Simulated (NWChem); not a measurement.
**Correlation energy of pyrazole (C$_{3}$H$_{4}$N$_{2}$)**

```
C
N 1 1.3529
H 2 1.0118 1 127.16
N 2 1.3280 3 119.26 1 180.00
C 4 1.3255 2 104.60 3 180.00
C 1 1.3811 2 105.98 3 180.00
H 6 1.0871 1 127.42 2 180.00
H 1 1.0880 2 122.03 3 0.00
H 5 1.0897 4 119.83 2 180.00
```
Charge 0, spin multiplicity 1.

All runs are NWChem calculations. The geometry was optimised at PBE0/def2-SVP, a minimum by its harmonic frequencies.

Basis set: cc-pVDZ. Each correlation energy counts from its own Hartree-Fock reference.

The correlated methods keep 5 core orbitals frozen. No row is a measurement; the coupled-cluster row has its own basis-set and correlation limits.

Problem. For the correlation energy, RI-MP2 gives -726.1 mHa and MP2 gives -726.1 mHa. What do SCS-MP2, CR-CCSD[T], CR-CCSD(T) give?

Solution. SCS-MP2: -701.8 mHa; CR-CCSD[T]: -770.6 mHa; CR-CCSD(T): -769.9 mHa.
